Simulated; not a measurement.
**Sn: a trial structure relaxed**

Aim: relax Sn from this start, black phosphorus type (Cmce, No. 64), and see where it ends.

Computed with an electronic-structure code (DFT PBE, scalar-relativistic, plane waves, PAW, unless a step's input says otherwise).

### Step 1. Starting point

Symmetry: Cmce, No. 64, orthorhombic system. The conventional cell has a = 4.134 Å, b = 13.114 Å, c = 5.470 Å, α = 90.00°, β = 90.00°, γ = 90.00°. Around Sn (site symmetry m) lie 3 Sn at 2.71 to 2.75 Å.

Coordinates:

```cif
data_structure
_symmetry_space_group_name_H-M 'Cmce'
_symmetry_Int_Tables_number 64
_cell_length_a 4.1340
_cell_length_b 13.1140
_cell_length_c 5.4704
_cell_angle_alpha 90.000
_cell_angle_beta 90.000
_cell_angle_gamma 90.000
_cell_volume 296.57
loop_
_atom_site_label
_atom_site_type_symbol
_atom_site_symmetry_multiplicity
_atom_site_Wyckoff_symbol
_atom_site_fract_x
_atom_site_fract_y
_atom_site_fract_z
_atom_site_occupancy
Sn1 Sn 8 f 0.00000 0.90200 0.91000 1
```

### Step 2. Quick check of gap, pressure and forces

The input, input.yaml:

```yaml
crystal:
  lattice:
    - [2.0670106638, -6.5569824684, 0.0]
    - [2.0670106638, 6.5569824684, 0.0]
    - [0.0, 0.0, 5.4703968022]
  atoms:
    - { symbol: Sn, position: [0.098, 0.902, 0.91] }
    - { symbol: Sn, position: [0.598, 0.402, 0.59] }
    - { symbol: Sn, position: [0.902, 0.098, 0.09] }
    - { symbol: Sn, position: [0.402, 0.598, 0.41] }
basis:
  ecutwfc: 420
kpoints:
  mp_grid: { grid: [4, 4, 4] }
hamiltonian:
  xc: pbe
scf:
  occupations: { method: gaussian, width: 0.1 }
  lower_state_search: "off"
output:
  forces: true
  stress: true
  eigenvalues: true
```

What it wrote (excerpt; [...] marks lines left out):

```text
[...]
SCF converged after 7 iterations
Free energy (F): -24094.296725 eV
[...]
E sigma→0 (E₀):  -24094.289545 eV
Entropy (-TS):   -0.014362 eV (-3.590 meV/atom)
Fermi energy:    6.619081 eV
[...]
--- Forces (eV/Å), atoms counted from 1 ---
  atom   1  Sn     0.00000000    -0.64692374     1.25941501
  atom   2  Sn     0.00000000    -0.64692374    -1.25941501
  atom   3  Sn    -0.00000000     0.64692374    -1.25941501
  atom   4  Sn    -0.00000000     0.64692374     1.25941501
[...]
--- Stress (GPa, compression-positive) ---
        8.503289       0.000000       0.000000
        0.000000       1.901094       0.000000
        0.000000       0.000000       5.997794
  P = ⅓ Tr σ = 5.4674 GPa (54.674 kbar)
--- Band table (eV; the first three rows and the last of 21) ---
[...]
```

It took 3.9 s on 1 thread of an x86-64 CPU, shared host; peak memory 0.56 GiB.

Read-out: pressure 5.5 GPa, largest force 1.42 eV/Å, gap on this mesh none (metal). Stress or forces are large, so a loose relaxation on a coarse mesh comes first.

### Step 3. Coarse relaxation

Edit input.yaml of step 2 so:

```diff
@@ -23 +23,6 @@
   eigenvalues: true
+relax:
+  adjacent_minimum: "off"
+  f_tol: 0.04
+  max_steps: 70
+  cell: { stress_tol: 0.4 }
```

What it wrote:

```text
Warning: RAYON_NUM_THREADS=1 ignored (pool sized by the plan → 1); use --threads N
Engine: dft, x86_64-unknown-linux-gnu
Pseudopotentials: kind: paw
Pseudopotential: Sn, paw, valence charge 14, recommended cutoff 420 eV (normal), Sn.paw
Functional definition: PBE
  parameter kappa = 0.804
  parameter beta = 0.06672455060314922
  exchange = pbe_x(kappa = kappa, mu = beta*pi^2/3)
  correlation = pbe_c(beta = beta)
Crystal: 4 atoms, lattice volume = 148.284 Å³
Basis set: ecut = 420 eV, 2917 PW (Γ), exchange–correlation on 96×96×80 points (8 copies of the dense FFT grid, shifted against one another)
Bands: 34, of which v1, the nominal top of the filled ones, is band 28 counted from 1 (27 counted from 0)
Symmetry: 8 space group operations
Space group: Cmce (ITA 64), of the structure as read, at distance tolerance 5.3e-5 Å
k-points: 21 of 64
Non-local potential: Sn, projectors of the file, l = 0: 2, l = 1: 2, l = 2: 2, l = 3: 2
PAW form: soft (Blöchl's): semilocal exchange-correlation on the pseudo side does not see the compensation charge
PAW one-centre angular grid: Sn, 590 points (default); XC on 64 Gauss nodes
Initial density: superposition of atomic densities (neutral atoms: chi_scale 0, normalization atom), corrected by the library's trained network
Initial wavefunctions: pseudopotential atomic-orbital guess
Functional: x = pbe(κ = 0.804, μ = 0.2195149727645171), c = pbe(β = 0.06672455060314922)
SCF iter   1: F=—  HF=-24094.302332 eV  |F-HF|=—  |Δ(HF+E_count)|=         —  Δρ=2.82e-3  dr2=2.27e-2  ethr=1.77e-3  ⟨swp⟩=6.6  Hψ=3247  notcnv=0
preconditioner: auto → LDOS  [metal: Δε(μ)=0.035 eV  Ē_g=19.137 eV  σ=0.100 eV  W_gap=0.19  n_scr=32 (ndim 8)  ℏωp=22.8 eV  f_vac=0.038  D(μ)=2.95/eV (n_scr^D=12)  β→1.0]
SCF iter   2: F=—  HF=-24094.297362 eV  |F-HF|=—  |Δ(HF+E_count)|=   4.97e-3  Δρ=1.45e-3  dr2=4.02e-3  ethr=4.04e-5  ⟨swp⟩=2.1  Hψ=1511  notcnv=0  defer=7
SCF iter   3: F=—  HF=-24094.297067 eV  |F-HF|=—  |Δ(HF+E_count)|=   2.95e-4  Δρ=6.56e-4  dr2=1.47e-3  ethr=7.19e-6  ⟨swp⟩=2.0  Hψ=1285  notcnv=0  defer=7
SCF iter   4: F=—  HF=-24094.296745 eV  |F-HF|=—  |Δ(HF+E_count)|=   3.22e-4  Δρ=2.07e-4  dr2=1.45e-4  ethr=2.62e-6  ⟨swp⟩=3.0  Hψ=1296  notcnv=0  defer=7
SCF iter   5: F=—  HF=-24094.296720 eV  |F-HF|=—  |Δ(HF+E_count)|=   2.51e-5  Δρ=6.31e-5  dr2=1.33e-5  ethr=2.59e-7  ⟨swp⟩=2.7  Hψ=1318  notcnv=0  defer=7
SCF iter   6: F=—  HF=-24094.296725 eV  |F-HF|=—  |Δ(HF+E_count)|=   4.85e-6  Δρ=1.37e-5  dr2=4.50e-7  ethr=2.38e-8  ⟨swp⟩=2.0  Hψ=1261  notcnv=0  defer=7
SCF iter   7: F=-24094.296725 eV  HF=-24094.296725 eV  |F-HF|=2.72e-8  |Δ(HF+E_count)|=   3.21e-7  Δρ=4.38e-6  dr2=6.35e-8  ethr=1.79e-10  ⟨swp⟩=9.4  Hψ=3338  notcnv=0
SCF 1 converged in 7 iterations: F = -24094.296725 eV  dr2 = 6.35e-8
relax step   1: F+E_penalty+E_count = -24094.29672537 eV  Δ(F+E_penalty+E_count) = +0.000e0 eV  max|allowed force component| = 1.259e0 eV/Å  Δτ_max = 0.0000 Å  P = +5.467 GPa  Ω = 148.284 Å³  (7 SCF iters, dr2 threshold 1.00e-7 eV, accepted)
Crystal: 4 atoms, lattice volume = 157.831 Å³
Basis set: ecut = 420 eV, 3065 PW (Γ), exchange–correlation on 96×96×80 points (8 copies of the dense FFT grid, shifted against one another)
Initial density: handed on by an earlier stage of this run
Initial wavefunctions: those handed on with the density
iter 1 solved again at ethr=3.91e-4 eV; its pass at ethr=3.10e-3 eV (dr2=2.19e-1 eV) is discarded
SCF iter   1: F=—  HF=-24095.000587 eV  |F-HF|=—  |Δ(HF+E_count)|=         —  Δρ=8.22e-3  dr2=2.16e-1  ethr=3.91e-4  ⟨swp⟩=1.0  Hψ=4586  notcnv=0
preconditioner: auto → Kerker (q_TF=auto, 2.296 Å⁻¹)  [metal: Δε(μ)=0.012 eV  Ē_g=18.625 eV  σ=0.100 eV  W_gap=0.07  n_scr=32 (ndim 8)  ℏωp=22.1 eV  f_vac=0.000  D(μ)=5.63/eV (n_scr^D=44)]
SCF iter   2: F=—  HF=-24094.978508 eV  |F-HF|=—  |Δ(HF+E_count)|=   2.21e-2  Δρ=4.65e-3  dr2=9.01e-2  ethr=3.85e-4  ⟨swp⟩=1.8  Hψ=776  notcnv=0
SCF iter   3: F=—  HF=-24094.967683 eV  |F-HF|=—  |Δ(HF+E_count)|=   1.08e-2  Δρ=1.14e-3  dr2=9.67e-3  ethr=1.61e-4  ⟨swp⟩=2.0  Hψ=895  notcnv=0
SCF iter   4: F=—  HF=-24094.966562 eV  |F-HF|=—  |Δ(HF+E_count)|=   1.12e-3  Δρ=5.57e-4  dr2=1.18e-3  ethr=1.73e-5  ⟨swp⟩=2.0  Hψ=835  notcnv=0
SCF iter   5: F=—  HF=-24094.966773 eV  |F-HF|=—  |Δ(HF+E_count)|=   2.11e-4  Δρ=1.92e-4  dr2=1.33e-4  ethr=2.11e-6  ⟨swp⟩=2.8  Hψ=1265  notcnv=0
SCF iter   6: F=—  HF=-24094.966822 eV  |F-HF|=—  |Δ(HF+E_count)|=   4.91e-5  Δρ=5.05e-5  dr2=9.96e-6  ethr=2.37e-7  ⟨swp⟩=2.0  Hψ=854  notcnv=0
SCF iter   7: F=—  HF=-24094.966826 eV  |F-HF|=—  |Δ(HF+E_count)|=   3.88e-6  Δρ=2.14e-5  dr2=1.43e-6  ethr=1.78e-8  ⟨swp⟩=2.0  Hψ=882  notcnv=0
SCF iter   8: F=-24094.966826 eV  HF=-24094.966827 eV  |F-HF|=9.27e-8  |Δ(HF+E_count)|=   3.45e-7  Δρ=8.37e-6  dr2=2.18e-7  ethr=7.14e-10  ⟨swp⟩=7.5  Hψ=3364  notcnv=0
SCF 2 converged in 8 iterations: F = -24094.966826 eV  dr2 = 2.18e-7
relax step   2: F+E_penalty+E_count = -24094.96682647 eV  Δ(F+E_penalty+E_count) = -6.701e-1 eV  max|allowed force component| = 2.287e-1 eV/Å  Δτ_max = 0.1948 Å  P = -2.326 GPa  Ω = 157.831 Å³  energy of the carried Pulay correction = -1.533e-3 eV  (8 SCF iters, dr2 threshold 4.00e-7 eV, accepted)
Crystal: 4 atoms, lattice volume = 141.248 Å³
Basis set: ecut = 420 eV, 2729 PW (Γ), exchange–correlation on 96×96×80 points (8 copies of the dense FFT grid, shifted against one another)
iter 1 solved again at ethr=1.14e-4 eV; its pass at ethr=3.10e-3 eV (dr2=6.37e-2 eV) is discarded
SCF iter   1: F=—  HF=-24095.501771 eV  |F-HF|=—  |Δ(HF+E_count)|=         —  Δρ=4.66e-3  dr2=6.36e-2  ethr=1.14e-4  ⟨swp⟩=1.0  Hψ=4405  notcnv=0
preconditioner: auto → Kerker (q_TF=auto, 2.338 Å⁻¹)  [metal: Δε(μ)=0.059 eV  Ē_g=18.715 eV  σ=0.100 eV  W_gap=0.32  n_scr=32 (ndim 8)  ℏωp=23.4 eV  f_vac=0.000  D(μ)=3.40/eV (n_scr^D=22)]
SCF iter   2: F=—  HF=-24095.495280 eV  |F-HF|=—  |Δ(HF+E_count)|=   6.49e-3  Δρ=2.86e-3  dr2=3.04e-2  ethr=1.14e-4  ⟨swp⟩=1.0  Hψ=714  notcnv=0
SCF iter   3: F=—  HF=-24095.489839 eV  |F-HF|=—  |Δ(HF+E_count)|=   5.44e-3  Δρ=5.73e-4  dr2=1.95e-3  ethr=5.43e-5  ⟨swp⟩=2.0  Hψ=812  notcnv=0
SCF iter   4: F=—  HF=-24095.489606 eV  |F-HF|=—  |Δ(HF+E_count)|=   2.33e-4  Δρ=3.02e-4  dr2=2.28e-4  ethr=3.48e-6  ⟨swp⟩=2.0  Hψ=849  notcnv=0
SCF iter   5: F=—  HF=-24095.489646 eV  |F-HF|=—  |Δ(HF+E_count)|=   4.04e-5  Δρ=8.73e-5  dr2=2.77e-5  ethr=4.06e-7  ⟨swp⟩=3.0  Hψ=1337  notcnv=0
SCF iter   6: F=—  HF=-24095.489648 eV  |F-HF|=—  |Δ(HF+E_count)|=   1.76e-6  Δρ=2.38e-5  dr2=1.55e-6  ethr=4.94e-8  ⟨swp⟩=2.0  Hψ=833  notcnv=0
SCF iter   7: F=-24095.489648 eV  HF=-24095.489648 eV  |F-HF|=1.55e-8  |Δ(HF+E_count)|=   4.50e-7  Δρ=8.91e-6  dr2=1.89e-7  ethr=7.14e-10  ⟨swp⟩=7.8  Hψ=3252  notcnv=0
SCF 3 converged in 7 iterations: F = -24095.489648 eV  dr2 = 1.89e-7
relax step   3: F+E_penalty+E_count = -24095.48964833 eV  Δ(F+E_penalty+E_count) = -5.228e-1 eV  max|allowed force component| = 4.669e-1 eV/Å  Δτ_max = 0.1650 Å  P = -3.049 GPa  Ω = 141.248 Å³  energy of the carried Pulay correction = +1.195e-3 eV  (7 SCF iters, dr2 threshold 4.00e-7 eV, accepted)
[... 11 lines left out ...]
relax step   4: F+E_penalty+E_count = -24096.17769263 eV  Δ(F+E_penalty+E_count) = -6.880e-1 eV  max|allowed force component| = 3.163e-1 eV/Å  Δτ_max = 0.1957 Å  P = -1.886 GPa  Ω = 124.042 Å³  energy of the carried Pulay correction = +4.378e-3 eV  (6 SCF iters, dr2 threshold 4.00e-7 eV, accepted)
[... 12 lines left out ...]
relax step   5: F+E_penalty+E_count = -24096.42587359 eV  Δ(F+E_penalty+E_count) = -2.482e-1 eV  max|allowed force component| = 9.793e-2 eV/Å  Δτ_max = 0.1143 Å  P = -0.261 GPa  Ω = 115.907 Å³  energy of the carried Pulay correction = +6.028e-3 eV  (6 SCF iters, dr2 threshold 4.00e-7 eV, accepted)
[... 12 lines left out ...]
relax step   6: F+E_penalty+E_count = -24096.51300138 eV  Δ(F+E_penalty+E_count) = -8.713e-2 eV  max|allowed force component| = 1.144e-1 eV/Å  Δτ_max = 0.0562 Å  P = +0.871 GPa  Ω = 112.524 Å³  energy of the carried Pulay correction = +6.745e-3 eV  (6 SCF iters, dr2 threshold 4.00e-7 eV, accepted)
[... 10 lines left out ...]
relax step   7: F+E_penalty+E_count = -24096.52335641 eV  Δ(F+E_penalty+E_count) = -1.036e-2 eV  max|allowed force component| = 1.908e-2 eV/Å  Δτ_max = 0.0271 Å  P = -0.396 GPa  Ω = 114.908 Å³  energy of the carried Pulay correction = +6.238e-3 eV  (5 SCF iters, dr2 threshold 4.00e-7 eV, accepted)
[... 9 lines left out ...]
relax step   8: F+E_penalty+E_count = -24096.52545075 eV  Δ(F+E_penalty+E_count) = -2.094e-3 eV  max|allowed force component| = 1.450e-2 eV/Å  Δτ_max = 0.0050 Å  P = -0.205 GPa  Ω = 114.383 Å³  energy of the carried Pulay correction = +6.349e-3 eV  (4 SCF iters, dr2 threshold 4.00e-7 eV, accepted)
Basis set: ecut = 420 eV, 2213 PW (Γ), exchange–correlation on 90×90×72 points (8 copies of the dense FFT grid, shifted against one another)
Initial wavefunctions: pseudopotential atomic-orbital guess (no wavefunctions were taken with the density)
iter 1 solved again at ethr=3.82e-7 eV; its pass at ethr=3.10e-3 eV (dr2=2.14e-4 eV) is discarded
SCF iter   1: F=—  HF=-24096.522551 eV  |F-HF|=—  |Δ(HF+E_count)|=         —  Δρ=1.64e-4  dr2=4.32e-6  ethr=3.82e-7  ⟨swp⟩=3.0  Hψ=4603  notcnv=0
preconditioner: auto → Resta (q_TF=auto, 2.422 Å⁻¹)  ε∞=2.8  [insulator: Δε(μ)=0.183 eV  Ē_g=19.199 eV  σ=0.100 eV  W_gap=0.80  n_scr=28 (ndim 8)  ℏωp=26.0 eV  f_vac=0.000  D(μ)=2.02/eV (n_scr^D=8)  ε∞_Penn≈2.8]
SCF iter   2: F=—  HF=-24096.522566 eV  |F-HF|=—  |Δ(HF+E_count)|=   1.56e-5  Δρ=8.14e-5  dr2=1.06e-6  ethr=7.72e-9  ⟨swp⟩=2.0  Hψ=1294  notcnv=0
SCF iter   3: F=—  HF=-24096.522570 eV  |F-HF|=—  |Δ(HF+E_count)|=   3.51e-6  Δρ=1.63e-5  dr2=5.94e-8  ethr=1.89e-9  ⟨swp⟩=3.0  Hψ=1330  notcnv=0
SCF iter   4: F=-24096.522570 eV  HF=-24096.522570 eV  |F-HF|=2.26e-10  |Δ(HF+E_count)|=   1.61e-7  Δρ=1.07e-6  dr2=7.21e-10  ethr=4.57e-12  ⟨swp⟩=4.6  Hψ=3183  notcnv=0
SCF 9 converged in 4 iterations: F = -24096.522570 eV  dr2 = 7.21e-10
relax step   9: F+E_penalty+E_count = -24096.52256985 eV  Δ(F+E_penalty+E_count) = +2.881e-3 eV  max|allowed force component| = 1.448e-2 eV/Å  Δτ_max = 0.0000 Å  P = -0.227 GPa  Ω = 114.383 Å³  stress off target by 3.18e-1 GPa  SCF on the basis re-selected at this cell (its energy is not comparable with the rows above)  (4 SCF iters)
basis re-selected at this cell: Δ(F+E_penalty+E_count) = +2.881e-3 eV, ΔP = -0.022 GPa vs the last step (what re-selecting the basis moved, of the pressure what is left beyond the Pulay correction that the steps carried, after the strain that the cell walked since its last selection, with what the two solves' SCF thresholds leave and, on support functions, any second-order correction that the steps lacked; it is no measure of the basis error at this ecutwfc). The dense FFT grid was sized anew with the basis: this SCF ran on 45×45×36 points, the steps before it on 48×48×40, so part of this shift can come from that change (see relax.cell in the input reference). This SCF's stress stands 3.18e-1 GPa from its target on what of the cell is left free (relax.cell.stress_tol is 4.00e-1 GPa) and its largest allowed force component is 1.45e-2 eV/Å (relax.f_tol is 4.00e-2 eV/Å): within both
SCF converged after 4 iterations
Free energy (F): -24096.522570 eV
Harris-Foulkes:  -24096.522570 eV  (|F-HF|=2.26e-10)
Internal energy: -24096.512459 eV  (E = F + TS)
E sigma→0 (E₀):  -24096.517514 eV
Entropy (-TS):   -0.010111 eV (-2.528 meV/atom)
Fermi energy:    10.063953 eV
--- Per-component energies (eV) ---
  E_band       = -365.205726
  E_kinetic    = 742.981598
  E_local      = -3540.524700  (includes V_loc(G=0)·N_el)
  E_nonlocal   = -130.535316
  E_hartree    = 2180.152807
  E_xc         = -1530.430322
  E_vxc        = -383.896399  (∫ρ·V_xc dr)
  E_paw        = -16540.581025  (= ΣΔE_a)
  E_vpaw       = -1413.536805  (= ΣTr[D̂ρ^β])
  E_aug_tail   = -0.000002  (compensation charges beyond the density's cutoff)
  E_ewald      = -5277.575498
  E_smearing   = -0.010111  (= −TS)
  E_closure    = 0.000000  (closes the sum)
  Σ components = -24096.522570   (vs F -24096.522570, Δ=0.00e0)
--- Forces (eV/Å), atoms counted from 1 ---
  atom   1  Sn    -0.00000000     0.01259304    -0.01447587
  atom   2  Sn    -0.00000000     0.01259304     0.01447587
  atom   3  Sn    -0.00000000    -0.01259304     0.01447587
  atom   4  Sn    -0.00000000    -0.01259304    -0.01447587
  max |Σ_I F_I| component: 8.33e-17 eV/Å
--- Stress (GPa, compression-positive) ---
       -0.317847       0.000000       0.000000
        0.000000      -0.045277       0.000000
        0.000000       0.000000      -0.318485
  P = ⅓ Tr σ = -0.2272 GPa (-2.272 kbar)
--- Band table (eV; the first three rows and the last of 21) ---
  k-point 0: bands = ["-11.5096", "-11.4936", "-11.4780", "-11.4684", "-11.4610", "-11.4475", "-11.4191", "-11.3987", "-11.3847", "-11.3829", "-11.3598", "-11.3488", "-11.3387", "-11.3318", "-11.3302", "-11.3093", "-11.2829", "-11.2461", "-11.2385", "-11.2127", "-0.7680", "2.8373", "3.7830", "5.6131", "5.8665", "7.4267", "8.8251", "9.2611", "11.5262", "12.4201", "13.6948", "14.6413", "15.6490", "15.9118"]
  k-point 1: bands = ["-11.4930", "-11.4584", "-11.4533", "-11.4454", "-11.4438", "-11.4325", "-11.4139", "-11.4133", "-11.3880", "-11.3853", "-11.3734", "-11.3486", "-11.3403", "-11.3345", "-11.3244", "-11.3135", "-11.2898", "-11.2831", "-11.2742", "-11.2352", "-0.4326", "2.2140", "3.1571", "5.7280", "5.9498", "8.0586", "8.3332", "11.0404", "11.9087", "12.8059", "14.5705", "14.9950", "15.0644", "15.2006"]
  k-point 2: bands = ["-11.4542", "-11.4542", "-11.4174", "-11.4174", "-11.4070", "-11.4070", "-11.4020", "-11.4020", "-11.3913", "-11.3913", "-11.3715", "-11.3715", "-11.3594", "-11.3594", "-11.3234", "-11.3234", "-11.3069", "-11.3069", "-11.2896", "-11.2896", "0.5733", "0.5733", "4.1219", "4.1219", "6.9154", "6.9154", "11.5591", "11.5591", "12.9983", "12.9983", "13.7765", "13.7765", "13.9093", "13.9093"]
  k-point 20: bands = ["-11.4729", "-11.4729", "-11.4415", "-11.4415", "-11.3991", "-11.3991", "-11.3763", "-11.3763", "-11.3659", "-11.3659", "-11.3550", "-11.3550", "-11.3533", "-11.3533", "-11.3502", "-11.3502", "-11.3239", "-11.3239", "-11.2825", "-11.2825", "1.3295", "1.3295", "2.1207", "2.1207", "11.1885", "11.1885", "11.6768", "11.6768", "12.2547", "12.2547", "12.4920", "12.4920", "12.5756", "12.5756"]
--- Relaxed structure (8 steps of the walk, 8 accepted, 1 SCFs on fresh bases) ---
  F+E_penalty+E_count = -24096.52256985 eV   max|allowed force component| = 1.448e-2 eV/Å   (the final SCF, on the basis selected at the relaxed cell)
  cell:  # Å, volume = 114.3826 Å³
    - [1.8107901542549292, -5.8644847465690475, 0.0]
    - [1.8107901542549292, 5.8644847465690475, 0.0]
    - [0.0, 0.0, 5.38557568525018]
  atoms:
    - { symbol: Sn, position: [0.13460936596651313, 0.8653906340334869, 1.0009066603541794] }
    - { symbol: Sn, position: [0.6346093659665132, 0.3653906340334868, 0.4990933396458203] }
    - { symbol: Sn, position: [0.8653906340334869, 0.13460936596651313, -0.0009066603541796631] }
    - { symbol: Sn, position: [0.3653906340334868, 0.6346093659665132, 0.5009066603541795] }
```

It took 32 s on 1 thread of an x86-64 CPU, shared host; peak memory 0.59 GiB.

The steps of the relaxation:

```
step  energy from step 1 (eV/cell)  largest force component (eV/Å)  pressure (GPa)  volume (Å³)
   1                        0.0000                          1.2594            5.47       148.28
   2                       -0.6701                          0.2287           -2.33       157.83
   3                       -1.1929                          0.4669           -3.05       141.25
   4                       -1.8810                          0.3163           -1.89       124.04
   5                       -2.1291                          0.0979           -0.26       115.91
   6                       -2.2163                          0.1144            0.87       112.52
   7                       -2.2266                          0.0191           -0.40       114.91
   8                       -2.2287                          0.0145           -0.20       114.38
   9                       -2.2258                          0.0145           -0.23       114.38
```

Step 1 is the start. Step 9 repeats the geometry before it on a plane-wave basis chosen anew for that cell, so its energy need not be comparable with the rows above.

Lengths and angles in the start's conventional setting:

|  | before | after | change |
| --- | --- | --- | --- |
| a (Å) | 4.134 | 3.622 | -12.4 % |
| b (Å) | 13.114 | 11.729 | -10.6 % |
| c (Å) | 5.470 | 5.386 | -1.6 % |
| volume (Å³/atom) | 37.07 | 28.60 | -22.9 % |
| shortest distance (Å) | 2.709 | 3.158 | +16.6 % |
| space group (0.01 Å) | Cmce | Cmce | same |

Forces and stress were held to the start's 8 operations: a distortion of lower symmetry was not tested.

(Part 1 of 3 ends here.)
